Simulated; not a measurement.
# Alloy of GaAs and InAs (35 of 64 Ga sites exchanged), 128 atoms, part 2 of 2

PAW. Earlier steps stand in the parts before.

**3. PBE on the final geometry**

in.yaml

```yaml
crystal:
  lattice:
    - [0.000000, 11.784319, 11.784319]
    - [11.784319, 0.000000, 11.784319]
    - [11.784319, 11.784319, 0.000000]
  atoms:
    - { symbol: Ga, position: [0.998222, 0.997447, 0.001993] }
    - { symbol: Ga, position: [0.499735, 0.004263, 0.002592] }
    - { symbol: Ga, position: [0.497873, 0.499969, 0.996991] }
    - { symbol: Ga, position: [0.501510, 0.999479, 0.495676] }
    - { symbol: Ga, position: [0.747577, 0.756972, 0.249563] }
    - { symbol: Ga, position: [0.746474, 0.249147, 0.752762] }
    - { symbol: Ga, position: [0.251356, 0.748225, 0.749561] }
    - { symbol: Ga, position: [0.751146, 0.748331, 0.747477] }
    - { symbol: Ga, position: [0.501640, 0.002165, 0.248235] }
    - { symbol: Ga, position: [0.252680, 0.748303, 0.994526] }
    - { symbol: Ga, position: [0.252808, 0.244249, 0.496707] }
    - { symbol: Ga, position: [0.995314, 0.504073, 0.752717] }
    - { symbol: Ga, position: [0.247454, 0.754879, 0.502433] }
    - { symbol: Ga, position: [0.498644, 0.498060, 0.755539] }
    - { symbol: Ga, position: [0.744853, 0.756003, 0.500365] }
    - { symbol: Ga, position: [0.252571, 0.000256, 0.252432] }
    - { symbol: Ga, position: [0.501705, 0.250748, 0.998490] }
    - { symbol: Ga, position: [0.745700, 0.997914, 0.251136] }
    - { symbol: Ga, position: [0.002264, 0.246561, 0.500661] }
    - { symbol: Ga, position: [0.745305, 0.002686, 0.004395] }
    - { symbol: Ga, position: [0.002888, 0.247268, 0.252180] }
    - { symbol: Ga, position: [0.256591, 0.501926, 0.995539] }
    - { symbol: Ga, position: [0.252724, 0.999282, 0.497964] }
    - { symbol: Ga, position: [0.499920, 0.245254, 0.248760] }
    - { symbol: Ga, position: [0.748959, 0.502216, 0.994667] }
    - { symbol: Ga, position: [0.746677, 0.995117, 0.499223] }
    - { symbol: Ga, position: [0.501239, 0.250363, 0.754751] }
    - { symbol: Ga, position: [0.001505, 0.747930, 0.748004] }
    - { symbol: Ga, position: [0.499731, 0.747910, 0.749573] }
    - { symbol: In, position: [0.999434, 0.500676, 0.998635] }
    - { symbol: In, position: [0.002466, 0.000833, 0.498772] }
    - { symbol: In, position: [0.251771, 0.246403, 0.251770] }
    - { symbol: In, position: [0.750094, 0.247498, 0.250536] }
    - { symbol: In, position: [0.000712, 0.497622, 0.501708] }
    - { symbol: In, position: [0.251260, 0.752485, 0.249530] }
    - { symbol: In, position: [0.250015, 0.253094, 0.748226] }
    - { symbol: In, position: [0.498894, 0.499437, 0.504367] }
    - { symbol: In, position: [0.997098, 0.002513, 0.251396] }
    - { symbol: In, position: [0.254055, 0.248824, 0.003075] }
    - { symbol: In, position: [0.746190, 0.247776, 0.002359] }
    - { symbol: In, position: [0.000020, 0.498192, 0.249704] }
    - { symbol: In, position: [0.000062, 0.999351, 0.750973] }
    - { symbol: In, position: [0.503526, 0.497719, 0.244922] }
    - { symbol: In, position: [0.750719, 0.752766, 0.997536] }
    - { symbol: In, position: [0.504754, 0.998137, 0.748737] }
    - { symbol: In, position: [0.752310, 0.246519, 0.503173] }
    - { symbol: In, position: [0.998092, 0.252176, 0.000517] }
    - { symbol: In, position: [0.002128, 0.751616, 0.998278] }
    - { symbol: In, position: [0.254551, 0.498151, 0.245684] }
    - { symbol: In, position: [0.502682, 0.748170, 0.995848] }
    - { symbol: In, position: [0.252619, 0.996633, 0.747612] }
    - { symbol: In, position: [0.500150, 0.246412, 0.499832] }
    - { symbol: In, position: [0.752686, 0.499623, 0.248207] }
    - { symbol: In, position: [0.748823, 0.999881, 0.751532] }
    - { symbol: In, position: [0.995680, 0.750538, 0.506326] }
    - { symbol: In, position: [0.249978, 0.504384, 0.750102] }
    - { symbol: In, position: [0.498042, 0.753536, 0.502349] }
    - { symbol: In, position: [0.746564, 0.503569, 0.751608] }
    - { symbol: In, position: [0.249498, 0.998353, 0.003247] }
    - { symbol: In, position: [0.995443, 0.754938, 0.248256] }
    - { symbol: In, position: [0.000000, 0.250705, 0.747947] }
    - { symbol: In, position: [0.247875, 0.499259, 0.503283] }
    - { symbol: In, position: [0.498283, 0.756377, 0.250078] }
    - { symbol: In, position: [0.750975, 0.499478, 0.502289] }
    - { symbol: As, position: [0.056754, 0.060830, 0.059827] }
    - { symbol: As, position: [0.561020, 0.066102, 0.063864] }
    - { symbol: As, position: [0.074480, 0.558813, 0.057768] }
    - { symbol: As, position: [0.070310, 0.066920, 0.557930] }
    - { symbol: As, position: [0.319495, 0.305511, 0.316793] }
    - { symbol: As, position: [0.568224, 0.555894, 0.052771] }
    - { symbol: As, position: [0.566555, 0.055403, 0.556361] }
    - { symbol: As, position: [0.822125, 0.307425, 0.311385] }
    - { symbol: As, position: [0.056829, 0.559542, 0.574028] }
    - { symbol: As, position: [0.305270, 0.820122, 0.320731] }
    - { symbol: As, position: [0.320950, 0.312000, 0.810237] }
    - { symbol: As, position: [0.558922, 0.560241, 0.574640] }
    - { symbol: As, position: [0.801506, 0.816664, 0.317102] }
    - { symbol: As, position: [0.807327, 0.311064, 0.809341] }
    - { symbol: As, position: [0.316418, 0.804078, 0.811776] }
    - { symbol: As, position: [0.818819, 0.807388, 0.804263] }
    - { symbol: As, position: [0.070797, 0.067308, 0.305843] }
    - { symbol: As, position: [0.320347, 0.319637, 0.057772] }
    - { symbol: As, position: [0.562447, 0.061990, 0.310436] }
    - { symbol: As, position: [0.807527, 0.321994, 0.058490] }
    - { symbol: As, position: [0.063634, 0.563381, 0.310996] }
    - { symbol: As, position: [0.311237, 0.806931, 0.057678] }
    - { symbol: As, position: [0.060388, 0.059126, 0.822210] }
    - { symbol: As, position: [0.308745, 0.307428, 0.557964] }
    - { symbol: As, position: [0.562014, 0.563061, 0.312532] }
    - { symbol: As, position: [0.808022, 0.819878, 0.066997] }
    - { symbol: As, position: [0.556030, 0.068796, 0.820826] }
    - { symbol: As, position: [0.820104, 0.304523, 0.570514] }
    - { symbol: As, position: [0.057760, 0.567092, 0.806996] }
    - { symbol: As, position: [0.304193, 0.816473, 0.566519] }
    - { symbol: As, position: [0.554290, 0.564542, 0.814959] }
    - { symbol: As, position: [0.803513, 0.814126, 0.565372] }
    - { symbol: As, position: [0.062041, 0.308751, 0.071940] }
    - { symbol: As, position: [0.318692, 0.052526, 0.315033] }
    - { symbol: As, position: [0.552278, 0.315188, 0.064994] }
    - { symbol: As, position: [0.805021, 0.054450, 0.317572] }
    - { symbol: As, position: [0.070742, 0.817384, 0.055513] }
    - { symbol: As, position: [0.070483, 0.304242, 0.554755] }
    - { symbol: As, position: [0.313327, 0.562743, 0.312432] }
    - { symbol: As, position: [0.558566, 0.823739, 0.057151] }
    - { symbol: As, position: [0.313570, 0.062127, 0.812251] }
    - { symbol: As, position: [0.559449, 0.307085, 0.573307] }
    - { symbol: As, position: [0.807931, 0.575172, 0.308531] }
    - { symbol: As, position: [0.805907, 0.066773, 0.820931] }
    - { symbol: As, position: [0.067392, 0.808921, 0.568165] }
    - { symbol: As, position: [0.316504, 0.565945, 0.814209] }
    - { symbol: As, position: [0.562655, 0.816857, 0.566621] }
    - { symbol: As, position: [0.814367, 0.566661, 0.813875] }
    - { symbol: As, position: [0.318769, 0.055695, 0.071339] }
    - { symbol: As, position: [0.813806, 0.053026, 0.068167] }
    - { symbol: As, position: [0.057223, 0.305658, 0.319212] }
    - { symbol: As, position: [0.315957, 0.565917, 0.053282] }
    - { symbol: As, position: [0.317887, 0.061646, 0.552944] }
    - { symbol: As, position: [0.559483, 0.307082, 0.308380] }
    - { symbol: As, position: [0.807175, 0.561164, 0.057883] }
    - { symbol: As, position: [0.809176, 0.055308, 0.558537] }
    - { symbol: As, position: [0.060982, 0.812364, 0.315803] }
    - { symbol: As, position: [0.058089, 0.324358, 0.809505] }
    - { symbol: As, position: [0.308757, 0.574532, 0.558837] }
    - { symbol: As, position: [0.567286, 0.820795, 0.308674] }
    - { symbol: As, position: [0.562457, 0.313331, 0.814059] }
    - { symbol: As, position: [0.808797, 0.574962, 0.559837] }
    - { symbol: As, position: [0.067757, 0.805443, 0.805899] }
    - { symbol: As, position: [0.569718, 0.805228, 0.804870] }
kpoints:
  mp_grid: { grid: [1, 1, 1] }
hamiltonian:
  xc: pbe
scf:
  occupations: { method: fermi_dirac, width: 0.01 }
output:
  forces: true
  eigenvalues: true
  populations: true
  eigenstates: { kpoints: [[0, 0, 0]], e_range: [-6.0, 6.0], localisation: true }
```

Log, cut to the lines that bear on the results:

```text
Pseudopotentials: kind: paw
Functional definition: PBE
[...]
Crystal: 128 atoms, lattice volume = 3272.981 Å³
Basis set: ecut = 420 eV, 64023 PW (Γ), exchange–correlation on 240×240×240 points (8 copies of the dense FFT grid, shifted against one another)
Bands: 1076, of which v1, the nominal top of the filled ones, is band 896 counted from 1 (895 counted from 0)
Symmetry: 1 space group operations
Space group: P1 (ITA 1), of the structure as read, at distance tolerance 1.5e-4 Å
k-points: 1
[...]
SCF iter   1: F=—  HF=-616449.044549 eV  |F-HF|=—  |Δ(HF+E_count)|=         —  Δρ=9.45e-4  dr2=3.74e-2  ethr=1.77e-3  ⟨swp⟩=6.0  Hψ=3878  notcnv=0  defer=12
[...]
SCF iter  12: F=-616448.964374 eV  HF=-616448.964375 eV  |F-HF|=8.24e-8  |Δ(HF+E_count)|=   4.20e-8  Δρ=9.03e-7  dr2=9.69e-8  ethr=5.58e-12  ⟨swp⟩=9.0  Hψ=5315  notcnv=0
[...]
NSCF: frozen V_eff on 1 k-points
SCF converged after 12 iterations
Free energy (F): -616448.964374 eV
[...]
E sigma→0 (E₀):  -616448.946415 eV
Entropy (-TS):   -0.035920 eV (-0.281 meV/atom)
Fermi energy:    7.921800 eV
[...]
--- Forces (eV/Å), atoms counted from 1 ---
  atom   1  Ga     0.04603189    -0.04975988    -0.06421468
  atom   2  Ga     0.04243140     0.05084797     0.05109016
  atom   3  Ga    -0.06392889     0.03930424    -0.02628069
  atom   4  Ga    -0.01269075    -0.05050070    -0.00224094
  atom   5  Ga    -0.04519431    -0.02482878     0.00129370
  atom   6  Ga    -0.04044797    -0.02775818    -0.03576796
  atom   7  Ga     0.01889251    -0.03664731    -0.00233743
  atom   8  Ga     0.05710950     0.02203484     0.04987604
[...]
--- Band table (eV) ---
[... band rows left out ...]
--- Löwdin populations: 128 sites ---
  site symbol       q [e]
     0     Ga     12.9206
     1     Ga     12.9210
[... 126 atoms left out ...]
  spilling = 0.001352 (of n_electrons = 1792.000000)
```

Run time: 9.1 s. Hardware: 1 × NVIDIA GB300 Max-Q with 32 threads of Arm Neoverse-V2, shared host; peak host memory 5.2 GiB.

Some levels are filled in part, so no gap can be read from this run.

The largest force by PBE is only 0.10 eV/Å (on As102), so the positions lie close to this level's own in this cell.

**4. r²SCAN single point**

Edit in.yaml of step 3 so:

```diff
@@ -137,3 +137,3 @@
 hamiltonian:
-  xc: pbe
+  xc: r2scan
 scf:
```

Log:

```text
[... 1 set-up line as earlier in the session ...]
Functional definition: r2SCAN
  parameter k0 = 0.174
  parameter k1 = 0.065
  parameter a1 = 4.9479
  exchange = r2scan_x(k0 = k0, k1 = k1, a1 = a1)
  correlation = r2scan_c
Crystal: 128 atoms, lattice volume = 3272.981 Å³
Basis set: ecut = 500 eV, 83227 PW (Γ), exchange–correlation on 500×500×500 points (64 copies of the dense FFT grid, shifted against one another)
Bands: 1076, of which v1, the nominal top of the filled ones, is band 896 counted from 1 (895 counted from 0)
[... 2 set-up lines as earlier in the session ...]
k-points: 1
[... 4 set-up lines as earlier in the session ...]
PAW frozen core: Ga, regenerated for the run's functional (the file was generated under x = pbe(κ = 0.804, μ = 0.2195149727645171), c = pbe(β = 0.06672455060314922))
PAW frozen core: In, regenerated for the run's functional (the file was generated under x = pbe(κ = 0.804, μ = 0.2195149727645171), c = pbe(β = 0.06672455060314922))
PAW frozen core: As, regenerated for the run's functional (the file was generated under x = pbe(κ = 0.804, μ = 0.2195149727645171), c = pbe(β = 0.06672455060314922))
PAW one-centre angular grid: Ga, 590 points (default); XC on 160 Gauss nodes
PAW one-centre angular grid: In, 590 points (default); XC on 289 of its mesh's 2783 points in the sphere
PAW one-centre angular grid: As, 590 points (default); XC on 160 Gauss nodes
[... 2 set-up lines as earlier in the session ...]
Functional: x = r2scan, c = r2scan; τ floored in thin density (d = 2e-4 eV/Å³)
SCF iter   1: F=—  HF=-617706.069759 eV  |F-HF|=—  |Δ(HF+E_count)|=         —  Δρ=7.97e-3  dr2=1.13e0  dr2_τ=4.61e-1  ethr=1.77e-3  ⟨swp⟩=6.0  Hψ=4051  notcnv=0  defer=14
preconditioner: auto → Resta (q_TF=auto, 2.468 Å⁻¹)  ε∞=3.2  [insulator: Δε(μ)=0.331 eV  Ē_g=14.878 eV  σ=0.010 eV  W_gap=1.00  n_scr=868 (ndim 8)  ℏωp=22.0 eV  f_vac=0.097  D(μ)=0.00/eV (n_scr^D=0)  ε∞_Penn≈3.2]
SCF iter   2: F=—  HF=-617706.663805 eV  |F-HF|=—  |Δ(HF+E_count)|=   5.94e-1  Δρ=3.11e-3  dr2=2.15e-1  dr2_τ=4.69e-3  ethr=6.28e-5  ⟨swp⟩=3.0  Hψ=2143  notcnv=0  defer=175
SCF iter   3: F=—  HF=-617706.675730 eV  |F-HF|=—  |Δ(HF+E_count)|=   1.19e-2  Δρ=1.76e-3  dr2=6.13e-2  dr2_τ=8.64e-4  ethr=1.20e-5  ⟨swp⟩=2.0  Hψ=1482  notcnv=0  defer=175
SCF iter   4: F=—  HF=-617706.686759 eV  |F-HF|=—  |Δ(HF+E_count)|=   1.10e-2  Δρ=2.79e-4  dr2=2.47e-3  dr2_τ=6.62e-5  ethr=3.42e-6  ⟨swp⟩=2.0  Hψ=1482  notcnv=0  defer=175
SCF iter   5: F=—  HF=-617706.676442 eV  |F-HF|=—  |Δ(HF+E_count)|=   1.03e-2  Δρ=1.23e-4  dr2=4.24e-4  dr2_τ=9.14e-6  ethr=1.38e-7  ⟨swp⟩=2.0  Hψ=1797  notcnv=0  defer=175
SCF iter   6: F=—  HF=-617706.676740 eV  |F-HF|=—  |Δ(HF+E_count)|=   2.98e-4  Δρ=4.48e-5  dr2=7.53e-5  dr2_τ=1.12e-6  ethr=2.37e-8  ⟨swp⟩=2.0  Hψ=1782  notcnv=0  defer=175
SCF iter   7: F=—  HF=-617706.683199 eV  |F-HF|=—  |Δ(HF+E_count)|=   6.46e-3  Δρ=8.41e-6  dr2=4.24e-6  dr2_τ=3.29e-8  ethr=4.20e-9  ⟨swp⟩=2.0  Hψ=1332  notcnv=0  defer=175
SCF iter   8: F=—  HF=-617706.683201 eV  |F-HF|=—  |Δ(HF+E_count)|=   2.09e-6  Δρ=3.50e-6  dr2=9.19e-7  dr2_τ=8.48e-9  ethr=2.37e-10  ⟨swp⟩=2.0  Hψ=1797  notcnv=0  defer=175
SCF iter   9: F=—  HF=-617706.683201 eV  |F-HF|=—  |Δ(HF+E_count)|=   3.07e-7  Δρ=1.50e-6  dr2=1.03e-7  dr2_τ=9.11e-10  ethr=5.13e-11  ⟨swp⟩=2.0  Hψ=1797  notcnv=0  defer=175
SCF iter  10: F=-617706.683201 eV  HF=-617706.683201 eV  |F-HF|=1.09e-8  |Δ(HF+E_count)|=   4.95e-8  Δρ=5.30e-7  dr2=1.60e-8  dr2_τ=1.65e-10  ethr=5.58e-12  ⟨swp⟩=11.0  Hψ=5580  notcnv=0
SCF 1 converged in 10 iterations: F = -617706.683201 eV  dr2 = 1.60e-8
NSCF: frozen V_eff on 1 k-points
SCF converged after 10 iterations
Free energy (F): -617706.683201 eV
Harris-Foulkes:  -617706.683201 eV  (|F-HF|=1.09e-8)
Internal energy: -617706.683201 eV  (E = F + TS)
E sigma→0 (E₀):  -617706.683201 eV
Entropy (-TS):   -0.000000 eV (-0.000 meV/atom)
Fermi energy:    7.875705 eV
--- Per-component energies (eV) ---
  E_band       = -21285.775641
  E_kinetic    = 18482.333837
  E_local      = -231345.105578  (includes V_loc(G=0)·N_el)
  E_nonlocal   = -17591.025794
  E_hartree    = 114355.443503
  E_xc         = -13573.158592
  E_vxc        = -10832.579465  (∫ρ·V_xc dr)
  E_paw        = -322909.425945  (= ΣΔE_a)
  E_vpaw       = -9337.023683  (= ΣTr[D̂ρ^β])
  E_aug_tail   = -0.001288  (compensation charges beyond the density's cutoff)
  E_vtau       = 626.749247  (kinetic-family band-sum trace: ∫τ·v_τ [+ j·A + Jᵃ·Aᵃ] dr)
  E_ewald      = -165047.324326
  E_core_change = -78.419017  (= ΣΔE_core)
  E_smearing   = -0.000000  (= −TS)
  E_closure    = 0.000000  (closes the sum)
  Σ components = -617706.683201   (vs F -617706.683201, Δ=0.00e0)
--- Forces (eV/Å), atoms counted from 1 ---
  atom   1  Ga     0.00039938     0.00300089     0.00637434
  atom   2  Ga     0.00958161     0.01713343    -0.00773526
[... 70 atoms left out ...]
  atom  73  As     0.02511197     0.06021683    -0.05466532
[... 2 atoms left out ...]
  atom  76  As     0.02631343     0.06253430    -0.04399181
[... 7 atoms left out ...]
  atom  84  As     0.02048715    -0.05042299     0.05555900
[... 2 atoms left out ...]
  atom  87  As     0.02076926     0.04997509    -0.06035673
[... 14 atoms left out ...]
  atom 102  As    -0.04839429     0.02717469     0.07042575
[... 4 atoms left out ...]
  atom 107  As     0.04410740    -0.03413810     0.05717635
[... 14 atoms left out ...]
  atom 122  As     0.04030326    -0.07249722     0.03700022
[... 1 atom left out ...]
  atom 124  As    -0.04638215    -0.01124739     0.06527901
[... 4 atoms left out ...]
  max |Σ_I F_I| component: 4.53e-6 eV/Å
--- Band table (eV) ---
  k-point 0: bands = [... 884 lower levels ..., "7.0736", "7.0924", "7.1134", "7.1239", "7.1363", "7.1467", "7.1675", "7.1838", "7.2098", "7.6722", "7.6887", "7.6925", "8.0530", "8.7811", "8.8175", "8.8850", "8.9627", "9.1356", "9.2051", "9.2164", "9.2862", "9.3050", "9.3387", "9.3554", ... 168 higher levels ...]
--- Löwdin populations: 128 sites ---
  site symbol       q [e]
     0     Ga     12.8661
     1     Ga     12.8693
[... 126 atoms left out ...]
  spilling = 0.001439 (of n_electrons = 1792.000000)
```

Wall time 14 s (1 × NVIDIA GB300 Max-Q with 32 threads of Arm Neoverse-V2, shared host); peak host memory 10 GiB.

At the Γ point alone the filled levels end at 7.693 eV and the empty ones begin at 8.053 eV, a spacing of 0.36 eV.

Frontier states and how far they spread:

```tsv
level (eV)	spin	filling	atoms sharing it	main element	its share	largest atom
-0.55	both	2.00	46.6	As	0.74	–
-0.52	both	2.00	53.9	As	0.74	–
-0.51	both	2.00	64.5	As	0.74	–
-0.48	both	2.00	61.1	As	0.74	–
-0.02	both	2.00	93.8	As	0.78	–
0.00	both	2.00	90.8	As	0.78	–
0.00	both	2.00	89.6	As	0.78	–
0.36	both	0.00	119.2	As	0.40	–
```

The largest force by r²SCAN is only 0.09 eV/Å (on As122), so the positions lie close to this level's own in this cell.

**5. Outcome**

The summary covers parts 1 to 2. Changes of volume or cell count from the first structure of part 1.

| level | time | k points | top filled to lowest empty (eV) |
| --- | --- | --- | --- |
| PBEsol, relaxation | 18 s (GPU) | (½, ½, ½) | 0.90 |
| PBE | 9.1 s (GPU) | Γ | none |
| r²SCAN | 14 s (GPU) | Γ | 0.36 |

| quantity | value |
| --- | --- |
| relaxation | 5 recorded steps, 5.56 eV gained |
| largest shift | 0.21 Å (As70) |
| relaxed cell | a = 16.666 Å, b = 16.666 Å, c = 16.666 Å, α = 60.00°, β = 60.00°, γ = 60.00° |
| mean bonds | As–Ga 2.476, As–In 2.618 Å |

**Reading.** Relaxation gains 5.56 eV, with shifts up to 0.21 Å (As70), while the volume changes by +0.1 %. The mean lengths of the listed bonds run from As–Ga 2.48 Å to As–In 2.62 Å. Rows on different k points differ by sampling as well as by level. No spin–orbit coupling is included; with elements this heavy it would shift the edges. With one k point the spacing samples only the states that fold onto it, so it can exceed the gap over the zone.
